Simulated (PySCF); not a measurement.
# AsBH₆N₂: NMR shieldings, spin-spin couplings, relativistic core levels, part 2 of 2

PySCF 2.14.0. Atoms count from 0. The steps go on from the part before.

## Step 6: NMR shieldings: PBE0/pcJ-1 As:dyall-v2z, spin-free

Job settings and geometry (Å):

```
{"job": {"kind": "hnmr", "xc": "PBE0", "basis": {"default": "pcJ-1", "As": "dyall-v2z"}, "rel": "sf"}, "charge": 0, "multiplicity": 1}
N     -0.580231     1.188910     0.230564
B     -0.177083    -0.124366    -0.083388
N     -1.091035    -1.178593    -0.289215
As     1.830769    -0.612635    -0.276539
H     -1.547122     1.475923     0.316845
H      0.081248     1.931642     0.397203
H     -2.094829    -1.081260    -0.204159
H     -0.795448    -2.106389    -0.553921
H      2.159601    -0.292672     1.179208
H      2.264171     0.776621    -0.735974
```

Level: PBE0/pcJ-1 As:dyall-v2z GIAO NMR shielding, spin-free X2C, Gaussian nuclei, gas phase.

The log of the run:

```text
spin-free SCF
coarse grid: 37584 points
cycle   1  E = -2398.4467537511  dE =  1.929e-01  |g| = 5.149e-01  |ddm| = 2.420e+00
cycle   2  E = -2398.4290850795  dE =  1.767e-02  |g| = 5.816e-01  |ddm| = 7.374e-01
cycle   3  E = -2398.4985980846  dE = -6.951e-02  |g| = 5.709e-02  |ddm| = 4.048e-01
cycle   4  E = -2398.4992577630  dE = -6.597e-04  |g| = 2.022e-02  |ddm| = 7.039e-02
cycle   5  E = -2398.4993611150  dE = -1.034e-04  |g| = 8.011e-03  |ddm| = 2.539e-02
cycle   6  E = -2398.4993696550  dE = -8.540e-06  |g| = 6.013e-04  |ddm| = 5.109e-03
final grid: 78504 points
cycle   7  E = -2398.4994519053  dE = -8.827e-08  |g| = 8.208e-04  |ddm| = 1.487e-03
cycle   8  E = -2398.4994518206  dE =  8.469e-08  |g| = 8.873e-04  |ddm| = 1.009e-03
cycle   9  E = -2398.4994519785  dE = -1.579e-07  |g| = 2.003e-04  |ddm| = 6.557e-04
cycle  10  E = -2398.4994519860  dE = -7.485e-09  |g| = 5.673e-05  |ddm| = 1.250e-04
converged SCF energy = -2398.4994519860
check of the scalar solution
cycle   1  E = -2398.4994519860  dE = -2.398e+03  |FDS-SDF| = 5.673e-05
cycle   2  E = -2398.4994519861  dE = -7.731e-11  |FDS-SDF| = 5.468e-05
converged, E = -2398.4994519861

Field gradients (au) and densities at the nuclei (bohr^-3)
atom        Vxx        Vyy        Vzz        centre      nuclear mean
  0 N      0.2389     0.5933    -0.8322        204.103        204.097
  1 B     -0.0986    -0.1676     0.2662         70.804         70.803
  2 N      0.2233     0.5858    -0.8092        204.106        204.101
  3 As     0.5948     1.8292    -2.4240      32760.860      32723.672
  4 H     -0.1640    -0.2357     0.3997          0.471          0.471
  5 H     -0.1669    -0.2384     0.4053          0.472          0.472
  6 H     -0.1645    -0.2350     0.3995          0.471          0.471
  7 H     -0.1653    -0.2375     0.4028          0.471          0.471
  8 H     -0.0699    -0.0807     0.1505          0.403          0.403
  9 H     -0.0715    -0.0791     0.1506          0.405          0.405
without picture change
  3 As                          -2.4941                     51329.826

Core orbital energies (eV)
atom   shell        mean    spread
  3 As 1s       -11764.061   0.000
  3 As 2s        -1505.391   0.000
  3 As 3s         -197.425   0.000
  3 As 4s          -17.485   0.000
  3 As 2p        -1318.664   0.043
  3 As 3p         -139.085   0.152
  3 As 3d          -43.069   0.185

Shielding tensors (ppm)
atom      isotropic    diamagn.    paramagn.     s11        s22        s33       span
  0 N       188.19      319.36     -131.17     132.04     191.63     240.91     108.88
  1 B        70.48      193.51     -123.03      47.44      58.26     105.74      58.30
  2 N       187.58      318.77     -131.19     124.96     199.11     238.67     113.72
  3 As     1898.22     2889.23     -991.01    1795.40    1930.90    1968.36     172.96
  4 H        28.85       30.91       -2.06      22.72      24.99      38.83      16.11
  5 H        28.89       31.49       -2.60      21.83      28.24      36.59      14.76
  6 H        28.99       30.50       -1.51      23.07      25.14      38.76      15.69
  7 H        28.73       30.48       -1.75      21.97      27.70      36.52      14.55
  8 H        29.19       28.86        0.33      23.00      24.15      40.42      17.42
  9 H        29.52       29.27        0.25      23.01      24.81      40.74      17.73
```

Wall time 27 s (1 thread of Arm Neoverse V2, shared host); peak memory 1.1 GiB.

## Step 7: NMR shieldings: PBE0/pcJ-1 As:dyall-v2z, non-relativistic

Settings changed since step 6:

```diff
@@ -1,2 +1,2 @@
-{"job": {"kind": "hnmr", "xc": "PBE0", "basis": {"default": "pcJ-1", "As": "dyall-v2z"}, "rel": "sf"}, "charge": 0, "multiplicity": 1}
+{"job": {"kind": "hnmr", "xc": "PBE0", "basis": {"default": "pcJ-1", "As": "dyall-v2z"}, "rel": "nr"}, "charge": 0, "multiplicity": 1}
 N     -0.580231     1.188910     0.230564
```

With the program's defaults for keys left out, this is: PBE0/pcJ-1 As:dyall-v2z GIAO NMR shielding, non-relativistic, Gaussian nuclei, gas phase.

The log of the run:

```text
non-relativistic SCF
coarse grid: 37584 points
cycle   1  E = -2373.4375016310  dE = -1.508e+01  |g| = 1.926e+00  |ddm| = 2.468e+00
cycle   2  E = -2373.4165214881  dE =  2.098e-02  |g| = 1.062e+00  |ddm| = 7.289e-01
cycle   3  E = -2373.4833015498  dE = -6.678e-02  |g| = 5.034e-01  |ddm| = 6.103e-01
cycle   4  E = -2373.5111897124  dE = -2.789e-02  |g| = 5.093e-02  |ddm| = 2.606e-01
cycle   5  E = -2373.5117563074  dE = -5.666e-04  |g| = 1.043e-02  |ddm| = 4.820e-02
cycle   6  E = -2373.5117765629  dE = -2.026e-05  |g| = 2.860e-03  |ddm| = 8.310e-03
cycle   7  E = -2373.5117784974  dE = -1.934e-06  |g| = 3.599e-04  |ddm| = 3.240e-03
final grid: 78504 points
cycle   8  E = -2373.5117535344  dE = -2.692e-08  |g| = 4.677e-04  |ddm| = 1.273e-03
cycle   9  E = -2373.5117535035  dE =  3.099e-08  |g| = 6.756e-04  |ddm| = 8.365e-04
cycle  10  E = -2373.5117535787  dE = -7.529e-08  |g| = 5.576e-05  |ddm| = 4.106e-04
cycle  11  E = -2373.5117535796  dE = -8.422e-10  |g| = 1.742e-05  |ddm| = 6.373e-05
converged SCF energy = -2373.5117535796
check of the scalar solution
cycle   1  E = -2373.5117535796  dE = -2.374e+03  |FDS-SDF| = 1.742e-05
cycle   2  E = -2373.5117535795  dE =  2.638e-11  |FDS-SDF| = 2.229e-05
converged, E = -2373.5117535795

Field gradients (au) and densities at the nuclei (bohr^-3)
atom        Vxx        Vyy        Vzz        centre      nuclear mean
  0 N      0.2383     0.5928    -0.8311        202.820        202.814
  1 B     -0.0992    -0.1674     0.2666         70.584         70.583
  2 N      0.2221     0.5834    -0.8055        202.825        202.819
  3 As     0.5871     1.7860    -2.3731      24443.831      24427.210
  4 H     -0.1641    -0.2358     0.3999          0.471          0.471
  5 H     -0.1670    -0.2386     0.4056          0.472          0.472
  6 H     -0.1647    -0.2351     0.3998          0.471          0.471
  7 H     -0.1654    -0.2375     0.4029          0.471          0.471
  8 H     -0.0714    -0.0825     0.1538          0.404          0.404
  9 H     -0.0730    -0.0809     0.1539          0.406          0.406

Core orbital energies (eV)
atom   shell        mean    spread
  3 As 1s       -11595.444   0.000
  3 As 2s        -1466.636   0.000
  3 As 3s         -191.069   0.000
  3 As 4s          -17.206   0.000
  3 As 2p        -1310.004   0.044
  3 As 3p         -137.721   0.155
  3 As 3d          -44.170   0.184

Shielding tensors (ppm)
atom      isotropic    diamagn.    paramagn.     s11        s22        s33       span
  0 N       188.14      319.30     -131.16     131.75     191.95     240.71     108.97
  1 B        70.81      193.37     -122.56      47.40      58.82     106.21      58.81
  2 N       186.56      318.70     -132.13     123.27     198.55     237.87     114.60
  3 As     1895.83     2877.94     -982.11    1794.07    1926.84    1966.57     172.50
  4 H        28.85       30.91       -2.06      22.71      25.01      38.84      16.13
  5 H        28.90       31.50       -2.61      21.84      28.26      36.59      14.76
  6 H        29.00       30.51       -1.52      23.06      25.15      38.77      15.71
  7 H        28.71       30.49       -1.78      21.94      27.71      36.47      14.53
  8 H        29.26       29.03        0.22      23.02      24.20      40.55      17.53
  9 H        29.58       29.45        0.14      23.03      24.86      40.87      17.84
```

It took 24 s on 1 thread of Arm Neoverse V2, shared host; peak memory 1.1 GiB.

## Step 8: Spin-spin couplings: PBE0/pcJ-1 As:dyall-v2z, non-relativistic

Settings changed since step 7:

```diff
@@ -1,2 +1,2 @@
-{"job": {"kind": "hnmr", "xc": "PBE0", "basis": {"default": "pcJ-1", "As": "dyall-v2z"}, "rel": "nr"}, "charge": 0, "multiplicity": 1}
+{"job": {"kind": "hj", "xc": "PBE0", "basis": {"default": "pcJ-1", "As": "dyall-v2z"}, "rel": "nr", "atoms": [3]}, "charge": 0, "multiplicity": 1}
 N     -0.580231     1.188910     0.230564
```

Level: PBE0/pcJ-1 As:dyall-v2z indirect spin-spin coupling, non-relativistic, Gaussian nuclei, gas phase.

The log of the run:

```text
non-relativistic SCF
coarse grid: 37584 points
cycle   1  E = -2373.4375016310  dE = -1.508e+01  |g| = 1.926e+00  |ddm| = 2.468e+00
cycle   2  E = -2373.4165214881  dE =  2.098e-02  |g| = 1.062e+00  |ddm| = 7.289e-01
cycle   3  E = -2373.4833015498  dE = -6.678e-02  |g| = 5.034e-01  |ddm| = 6.103e-01
cycle   4  E = -2373.5111897124  dE = -2.789e-02  |g| = 5.093e-02  |ddm| = 2.606e-01
cycle   5  E = -2373.5117563074  dE = -5.666e-04  |g| = 1.043e-02  |ddm| = 4.820e-02
cycle   6  E = -2373.5117765629  dE = -2.026e-05  |g| = 2.860e-03  |ddm| = 8.310e-03
cycle   7  E = -2373.5117784974  dE = -1.934e-06  |g| = 3.599e-04  |ddm| = 3.240e-03
final grid: 78504 points
cycle   8  E = -2373.5117535344  dE = -2.692e-08  |g| = 4.677e-04  |ddm| = 1.273e-03
cycle   9  E = -2373.5117535035  dE =  3.099e-08  |g| = 6.756e-04  |ddm| = 8.365e-04
cycle  10  E = -2373.5117535787  dE = -7.529e-08  |g| = 5.576e-05  |ddm| = 4.106e-04
cycle  11  E = -2373.5117535796  dE = -8.422e-10  |g| = 1.742e-05  |ddm| = 6.373e-05
converged SCF energy = -2373.5117535796
two-component SCF
cycle   1  E = -2373.5117535796  dE = -2.374e+03  |FDS-SDF| = 1.742e-05
cycle   2  E = -2373.5117535796  dE =  2.092e-11  |FDS-SDF| = 2.229e-05
converged, E = -2373.5117535796

Indirect spin-spin couplings
  i        j     bonds      J/Hz   K/1e19 T2/J   anisotropy/Hz
  3  75As   0  15N    2        6.78      -32.42       -11.0
  3  75As   1  11B    1        7.09       10.71       121.2
  3  75As   2  15N    2      -23.19      110.82        -5.3
  3  75As   4   1H    3       -1.71       -0.83        15.5
  3  75As   5   1H    3       -0.47       -0.23         2.9
  3  75As   6   1H    3       24.69       11.96        10.8
  3  75As   7   1H    3        3.90        1.89        -5.9
  3  75As   8   1H    1       53.87       26.10       176.8
  3  75As   9   1H    1       55.89       27.08       177.6
```

Wall time 44 s (1 thread of Arm Neoverse V2, shared host); peak memory 0.88 GiB.

## Step 9: Shieldings side by side

| run | As3 | B1 | N2 | H9 | H8 | H4 | N0 | time |
| --- | --- | --- | --- | --- | --- | --- | --- | --- |
| step 3, PBE0/pcJ-1 As:dyall-v2z, spin–orbit | 2117.9 | 73.0 | 188.8 | 30.9 | 30.5 | 28.7 | 188.2 | 84 s |
| step 6, PBE0/pcJ-1 As:dyall-v2z, spin-free | 1898.2 | 70.5 | 187.6 | 29.5 | 29.2 | 28.8 | 188.2 | 27 s |
| step 7, PBE0/pcJ-1 As:dyall-v2z, non-relativistic | 1895.8 | 70.8 | 186.6 | 29.6 | 29.3 | 28.9 | 188.1 | 24 s |

## Step 10: Summary of results

This closing draws on all 2 parts.

| quantity | value |
| --- | --- |
| point group | C1 |
| rotational constants (main isotopes) | 8.40, 2.58, 2.01 GHz |
| energy from spin-orbit coupling (step 3, PBE0/pcJ-1 As:dyall-v2z, spin–orbit) | -0.0527 Eh |
| shieldings (step 3, PBE0/pcJ-1 As:dyall-v2z, spin–orbit) | N0 188.2, B1 73.0, N2 188.8, As3 2117.9 ppm |
| energy from spin-orbit coupling (step 4, PBE0/pcJ-1 As:dyall-v2z, spin–orbit) | -0.0527 Eh |
| largest reduced coupling (step 4, PBE0/pcJ-1 As:dyall-v2z, spin–orbit) | As3–N2: J = -24.5 Hz, K = 117·10¹⁹ T²/J |
| As3 3d5/2 binding energy (step 5, PBE0/pcJ-1 As:dyall-v2z, spin–orbit) | 47.6 eV, 3d3/2 48.4 eV |
| energy from spin-orbit coupling (step 5, PBE0/pcJ-1 As:dyall-v2z, spin–orbit) | -0.0527 Eh |
| shieldings (step 6, PBE0/pcJ-1 As:dyall-v2z, spin-free) | N0 188.2, B1 70.5, N2 187.6, As3 1898.2 ppm |
| shieldings (step 7, PBE0/pcJ-1 As:dyall-v2z, non-relativistic) | N0 188.1, B1 70.8, N2 186.6, As3 1895.8 ppm |
| largest reduced coupling (step 8, PBE0/pcJ-1 As:dyall-v2z, non-relativistic) | As3–N2: J = -23.2 Hz, K = 111·10¹⁹ T²/J |

Over 8 steps the energy fell by 0.127 eV; of the close pairs, As3–H9 changed most, 1.489 to 1.526 Å. No frequency check was run at this level, so the end point may be a saddle. In step 3, As3 has the widest tensor, 171 ppm. As3 moves most between the runs, by 222 ppm; the labels say what changes from run to run.
